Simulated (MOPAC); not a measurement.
**A workflow on CH12Si4 (SiMe(SiH3)3)**

Wanted: a geometry optimisation (singlet CH12Si4, PM6), then vibrational wavenumbers (singlet CH12Si4, PM6), then energy and one-electron properties (singlet CH12Si4, PM6), then the vertical excitations (singlet CH12Si4, INDO/S(20 orbitals)), then a single-point energy (triplet CH12Si4, PM6), then a geometry optimisation (triplet CH12Si4, PM6) of CH12Si4. 

The calculation is run with MOPAC 23.2.5.

5 further runs of the same task are left out: 5 set aside as unsound or not needed.

## (1) The structure to begin with

The species is CH12Si4 (17 atoms), meant as a singlet with charge 0. SMILES: `C[Si]([SiH3])([SiH3])[SiH3]`. All atoms were displaced at random from a relaxed shape. The run starts from this shape.

Bond lengths: Si1–C2 2.037 Å, Si1–Si6 2.266 Å, Si1–Si10 2.350 Å, Si1–Si14 2.207 Å, C2–H3 1.198 Å, C2–H4 1.080 Å, C2–H5 1.164 Å, Si6–H7 1.411 Å, Si6–H8 1.544 Å, Si6–H9 1.553 Å, Si10–H11 1.522 Å, Si10–H12 1.329 Å, Si10–H13 1.493 Å, Si14–H15 1.402 Å, Si14–H16 1.491 Å, Si14–H17 1.621 Å. Some angles: C2–Si1–Si6 106.1°, C2–Si1–Si10 102.7°, C2–Si1–Si14 107.0°, Si6–Si1–Si10 112.4°, Si6–Si1–Si14 115.7°, Si10–Si1–Si14 111.7°, Si1–C2–H3 116.3°, Si1–C2–H4 110.7°, Si1–C2–H5 106.3°, Si1–Si6–H7 109.1°.

## (2) A structure relaxation at PM6 (run 1)

Input file run.mop:

```
PM6 GNORM=0.1 LBFGS CYCLES=300 THREADS=1 AUX(PRECISION=6)
job CH12Si4
C[Si]([SiH3])([SiH3])[SiH3]
Si     0.014127    -0.107147    -0.023742
C      0.011628    -0.000659     2.010188
H     -1.061792     0.072961     2.536737
H      0.570267     0.859380     2.347876
H      0.572053    -0.948211     2.388266
Si     2.189011    -0.020711    -0.653740
H      2.258143     0.126666    -2.055233
H      2.968779    -1.272109    -0.195490
H      3.103085     1.063414    -0.020322
Si    -1.176902     1.822027    -0.643536
H     -0.493155     3.080343    -0.127014
H     -2.392457     1.957209    -0.123474
H     -1.194917     2.062538    -2.117104
Si    -1.070502    -1.948686    -0.573205
H     -0.444324    -3.145603    -0.197271
H     -1.254240    -2.027019    -2.050989
H     -2.621935    -2.089780    -0.123903
```

Command:

```bash
$ mopac run.mop
```

run.out:

```text
MOPAC v23.2.5
PM6 CALCULATION RESULTS
[...]
 *  GNORM      - EXIT WHEN GRADIENT NORM DROPS BELOW 0.100
[...]
           Empirical Formula: C H12 Si4  =    17 atoms
      MOLECULAR POINT GROUP   :   C1
[...]
 CYCLE:     1 TIME:   0.016 TIME LEFT:  2.00D  GRAD.:   178.316 HEAT:  34.03631
[...]
 CYCLE:    67 TIME:   0.012 TIME LEFT:  2.00D  GRAD.:     0.085 HEAT:  6.094983
[...]
     HERBERTS TEST WAS SATISFIED IN BFGS
     SCF FIELD WAS ACHIEVED
[...]
          FINAL HEAT OF FORMATION =          6.09498 KCAL/MOL =      25.50141 KJ/MOL
          COSMO AREA              =        188.82 SQUARE ANGSTROMS
          COSMO VOLUME            =        208.57 CUBIC ANGSTROMS
          GRADIENT NORM           =          0.08518          =       0.02066 PER ATOM
          IONIZATION POTENTIAL    =          8.626785 EV
          HOMO LUMO ENERGIES (EV) =         -8.627 -1.009
          NO. OF FILLED LEVELS    =         16
          MOLECULAR WEIGHT        =        136.4478         POINT GROUP:  C3v
[...]
              NET ATOMIC CHARGES AND DIPOLE CONTRIBUTIONS
  ATOM NO.   TYPE          CHARGE      No. of ELECS.   s-Pop       p-Pop       d-Pop
    1         Si           0.214242        3.7858     1.25043     2.18739     0.34794
    2          C          -0.816540        4.8165     1.08481     3.73173
    3          H           0.203403        0.7966     0.79660
    4          H           0.203395        0.7966     0.79661
    5          H           0.203392        0.7966     0.79661
    6         Si           0.001275        3.9987     1.25646     2.34521     0.39705
    7          H          -0.000075        1.0001     1.00007
    8          H          -0.001904        1.0019     1.00190
    9          H          -0.001937        1.0019     1.00194
   10         Si           0.001328        3.9987     1.25644     2.34517     0.39706
   11          H          -0.001910        1.0019     1.00191
   12          H          -0.001941        1.0019     1.00194
[...]
 DIPOLE           X         Y         Z       TOTAL
 POINT-CHG.    -0.005     0.003    -0.602     0.602
 HYBRID         0.016    -0.009     1.871     1.871
 SUM            0.011    -0.006     1.269     1.269
[...]
 * JOB ENDED NORMALLY *
[...]
```

Wall time 0.79 s (1 thread of Arm Neoverse N1, shared host).

Steps, from the record of the run:

```tsv
step	energy from the first frame kept (eV)	largest force (eV/Å)
0	0.0000	3.5511
3	-0.0139	3.5240
6	-1.0767	0.4781
9	-1.1590	0.2131
12	-1.1886	0.1624
15	-1.1923	0.0977
18	-1.1948	0.0609
21	-1.2028	0.1810
24	-1.2085	0.1713
27	-1.2053	0.3721
30	-1.2108	0.0134
33	-1.2109	0.0205
36	-1.2110	0.0078
39	-1.2111	0.0054
42	-1.2112	0.0145
45	-1.2113	0.0154
48	-1.2114	0.0068
51	-1.2114	0.0088
54	-1.2115	0.0086
57	-1.2116	0.0260
60	-1.2116	0.0066
63	-1.2116	0.0024
66	-1.2117	0.0018
```

After the run. Bond lengths: Si1–C2 1.891 Å, Si1–Si6 2.191 Å, Si1–Si10 2.191 Å, Si1–Si14 2.191 Å, C2–H3 1.102 Å, C2–H4 1.102 Å, C2–H5 1.102 Å, Si6–H7 1.511 Å, Si6–H8 1.509 Å, Si6–H9 1.509 Å, Si10–H11 1.509 Å, Si10–H12 1.509 Å, Si10–H13 1.511 Å, Si14–H15 1.509 Å, Si14–H16 1.511 Å, Si14–H17 1.509 Å. Some angles: C2–Si1–Si6 111.4°, C2–Si1–Si10 111.4°, C2–Si1–Si14 111.3°, Si6–Si1–Si10 107.5°, Si6–Si1–Si14 107.5°, Si10–Si1–Si14 107.5°, Si1–C2–H3 113.0°, Si1–C2–H4 113.0°, Si1–C2–H5 113.0°, Si1–Si6–H7 110.7°.

## (3) The harmonic vibrations at PM6 (run 2)

Input file mol.mop:

```
PM6 FORCE THERMO(300,900,200) LET AUX(PRECISION=6) THREADS=1
PM6 frequencies

Si     0.000072 1    -0.030902 1     0.181926 1
C      0.015588 1    -0.041459 1     2.072444 1
H     -0.995082 1    -0.040020 1     2.511790 1
H      0.529721 1     0.832363 1     2.504357 1
H      0.522636 1    -0.924302 1     2.494118 1
Si     2.033472 1    -0.036234 1    -0.634183 1
H      2.002726 1    -0.016714 1    -2.144734 1
H      2.829476 1    -1.254295 1    -0.234211 1
H      2.848617 1     1.158395 1    -0.203218 1
Si    -1.017838 1     1.745486 1    -0.598430 1
H     -0.358388 1     3.036941 1    -0.180673 1
H     -2.457031 1     1.846248 1    -0.155998 1
H     -1.029737 1     1.734834 1    -2.109311 1
Si    -1.035439 1    -1.789472 1    -0.615622 1
H     -0.400651 1    -3.092011 1    -0.194109 1
H     -1.030356 1    -1.775056 1    -2.126453 1
H     -2.480917 1    -1.869189 1    -0.189648 1
```

Command:

```bash
$ mopac mol.mop
```

mol.out:

```text
MOPAC v23.2.5
PM6 CALCULATION RESULTS
[...]
           Empirical Formula: C H12 Si4  =    17 atoms
      MOLECULAR POINT GROUP   :   C3v
[...]
 DIPOLE           X         Y         Z       TOTAL
 POINT-CHG.    -0.602     0.000     0.000     0.602
 HYBRID         1.871    -0.001    -0.001     1.871
 SUM            1.269    -0.000    -0.001     1.269
          GRADIENT NORM =   0.09878
[...]
          ZERO POINT ENERGY      64.465 KCAL/MOL
[...]
 FREQUENCY            78.95         Si14 -- H 15         +10.6% (278.1%)      0.4%
[...]
 FREQUENCY            79.19         Si 1 -- C  2          +9.5% (328.4%)      0.0%
[...]
 FREQUENCY          2080.02         Si14 -- H 16         +31.6% ( 56.3%)     99.4%
[...]
 FREQUENCY          2080.54         Si10 -- H 13         +22.2% ( 47.2%)     99.5%
[...]
 FREQUENCY          2673.23         C  2 -- H  3         +64.5% ( 82.7%)     99.2%
[...]
 FREQUENCY          2764.10         C  2 -- H  3         +33.3% ( 55.5%)     95.9%
[...]
   TEMP. (K)   PARTITION FUNCTION   H.O.F.    ENTHALPY  HEAT CAPACITY ENTROPY
                                   KCAL/MOL   CAL/MOLE    CAL/K/MOL  CAL/K/MOL
 298.00  VIB.     0.2237D+05                  6324.9074    38.1973    41.1275
         ROT.     0.1707D+06                   888.2803     2.9808    26.9221
         INT.     0.3819D+10                  7213.1877    41.1781    68.0496
         TRA.     0.1541D+28                  1480.4672     4.9680    40.6421
         TOT.                        6.095    8693.6549    46.1461   108.6918
 300.00  VIB.     0.2403D+05                  6401.4842    38.3794    41.3837
         ROT.     0.1724D+06                   894.2419     2.9808    26.9420
[...]
           FORCE CONSTANT IN CARTESIAN COORDINATES (Millidynes/A)
    ATOM   CHEMICAL       X               Y               Z
   NUMBER   SYMBOL  FORCE CONSTANT  FORCE CONSTANT  FORCE CONSTANT
      1      Si        3.965140        2.217440        2.217440
      2       C        5.340635        5.473138        5.473138
      3       H        1.048906        3.498914        0.489021
      4       H        1.040803        1.251122        2.744917
      5       H        1.046708        1.237018        2.753116
      6      Si        3.609774        3.070061        3.711929
      7       H        2.452307        0.243094        0.262137
      8       H        0.425923        0.855620        1.671516
      9       H        0.423423        0.865745        1.663891
     10      Si        3.610369        3.552270        3.229126
[...]
 * JOB ENDED NORMALLY *
[...]
```

Run time: 0.65 s. Hardware: 1 thread of Arm Neoverse N1, shared host.

## (4) Energy and one-electron properties at PM6 (run 3)

Input file input.mop:

```
ENPART 1SCF CHARGE=0 BONDS PM6 THREADS=1 AUX(PRECISION=6)
CH12Si4 properties

Si     0.000072 +1    -0.030902 +1     0.181926 +1
C      0.015588 +1    -0.041459 +1     2.072444 +1
H     -0.995082 +1    -0.040020 +1     2.511790 +1
H      0.529721 +1     0.832363 +1     2.504357 +1
H      0.522636 +1    -0.924302 +1     2.494118 +1
Si     2.033472 +1    -0.036234 +1    -0.634183 +1
H      2.002726 +1    -0.016714 +1    -2.144734 +1
H      2.829476 +1    -1.254295 +1    -0.234211 +1
H      2.848617 +1     1.158395 +1    -0.203218 +1
Si    -1.017838 +1     1.745486 +1    -0.598430 +1
H     -0.358388 +1     3.036941 +1    -0.180673 +1
H     -2.457031 +1     1.846248 +1    -0.155998 +1
H     -1.029737 +1     1.734834 +1    -2.109311 +1
Si    -1.035439 +1    -1.789472 +1    -0.615622 +1
H     -0.400651 +1    -3.092011 +1    -0.194109 +1
H     -1.030356 +1    -1.775056 +1    -2.126453 +1
H     -2.480917 +1    -1.869189 +1    -0.189648 +1
```

Command:

```bash
$ mopac input.mop
```

input.out:

```text
MOPAC v23.2.5
PM6 CALCULATION RESULTS
[...]
           Empirical Formula: C H12 Si4  =    17 atoms
      MOLECULAR POINT GROUP   :   C3v
[...]
     SCF FIELD WAS ACHIEVED
[...]
          FINAL HEAT OF FORMATION =          6.09498 KCAL/MOL =      25.50142 KJ/MOL
          COSMO AREA              =        188.82 SQUARE ANGSTROMS
          COSMO VOLUME            =        208.57 CUBIC ANGSTROMS
          IONIZATION POTENTIAL    =          8.626707 EV
          HOMO LUMO ENERGIES (EV) =         -8.627 -1.009
          NO. OF FILLED LEVELS    =         16
          MOLECULAR WEIGHT        =        136.4478         POINT GROUP:  C3v
[...]
              NET ATOMIC CHARGES AND DIPOLE CONTRIBUTIONS
  ATOM NO.   TYPE          CHARGE      No. of ELECS.   s-Pop       p-Pop       d-Pop
    1         Si           0.214167        3.7858     1.25043     2.18742     0.34798
    2          C          -0.816585        4.8166     1.08481     3.73177
    3          H           0.203409        0.7966     0.79659
    4          H           0.203401        0.7966     0.79660
    5          H           0.203398        0.7966     0.79660
    6         Si           0.001326        3.9987     1.25645     2.34512     0.39710
    7          H          -0.000081        1.0001     1.00008
    8          H          -0.001910        1.0019     1.00191
    9          H          -0.001943        1.0019     1.00194
   10         Si           0.001379        3.9986     1.25643     2.34509     0.39710
   11          H          -0.001916        1.0019     1.00192
   12          H          -0.001947        1.0019     1.00195
[...]
 DIPOLE           X         Y         Z       TOTAL
 POINT-CHG.    -0.005     0.003    -0.602     0.602
 HYBRID         0.016    -0.009     1.871     1.871
 SUM            0.011    -0.006     1.269     1.269
[...]
 * JOB ENDED NORMALLY *
[...]
```

It took 0.06 s on 1 thread of Arm Neoverse N1, shared host.

Atomic charges (e):

```tsv
atom	program's own
Si1	+0.214
C2	-0.817
H3	+0.203
H4	+0.203
H5	+0.203
Si6	+0.001
H7	-0.000
H8	-0.002
H9	-0.002
Si10	+0.001
H11	-0.002
H12	-0.002
H13	-0.000
Si14	+0.001
H15	-0.002
H16	-0.000
H17	-0.002
```

(Continued in part 2 of 2.)
